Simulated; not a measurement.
# HfOs3F: the cost of one run

Program: an electronic-structure code. Level of theory: DFT PBE, scalar-relativistic, plane waves, PAW. These are calculated values, not measurements.

2 further runs of the same task are left out: 1 that didn't finish, 1 set aside as unsound or not needed.

**1. The structure to begin with**

Symmetry: P4mm, No. 99, tetragonal system. The conventional cell has a = 3.960 Å, b = 3.960 Å, c = 4.215 Å, α = 90.00°, β = 90.00°, γ = 90.00°. Around Hf (site symmetry 4mm) lie 5 Os at 1.79 to 2.01 Å. Os (site symmetry 4mm) is surrounded by 1 Hf at 1.79 Å. Os (site symmetry 2mm) has 2 Hf at 2.01 Å and 2 F at 2.56 Å as nearest neighbours. F (site symmetry 4mm) is surrounded by 8 Os at 2.56 to 2.84 Å.

Coordinates:

```
CELL_PARAMETERS angstrom
3.96010 0.00000 0.00000
0.00000 3.96010 0.00000
0.00000 0.00000 4.21471
ATOMIC_POSITIONS crystal
Hf 0.50000 0.50000 0.53820
Os 0.50000 0.50000 0.11300
Os 0.50000 0.00000 0.61500
Os 0.00000 0.50000 0.61500
F 0.00000 0.00000 0.00000
```

A structure generator made this guess: species swapped into a database cell of TiPbO3 (P4mm, No. 99), with Hf on the Ti sites, F on the Pb sites and Os on the O sites. The dimensions are guesses.

**2. Probe: one point on a coarse mesh**

Input file input.yaml:

```yaml
crystal:
  lattice:
    - [3.96009812, 0.0, 0.0]
    - [0.0, 3.96009812, 0.0]
    - [0.0, 0.0, 4.21471358]
  atoms:
    - { symbol: Hf, position: [0.5, 0.5, 0.53820002] }
    - { symbol: Os, position: [0.5, 0.5, 0.113], spin: -1.0 }
    - { symbol: Os, position: [0.5, 0.0, 0.61500001], spin: -1.0 }
    - { symbol: Os, position: [0.0, 0.5, 0.61500001], spin: 1.0 }
    - { symbol: F, position: [0.0, 0.0, 0.0] }
basis:
  ecutwfc: 420
kpoints:
  mp_grid: { grid: [4, 4, 4] }
hamiltonian:
  xc: pbe
scf:
  occupations: { method: gaussian, width: 0.1 }
  lower_state_search: "off"
output:
  forces: true
  stress: true
  eigenvalues: true
  populations: true
magnetization:
  spin_polarized: true
```

On the command line:

```
dft run input.yaml --threads 1 --pin off --max-ram 2560MiB --backend cpu --events-out ev --progress --plain --runs-dir out
```

What time and memory should one allow on 1 thread of Arm Neoverse V2, shared host?

About 62 s, with a peak of 0.41 GiB.
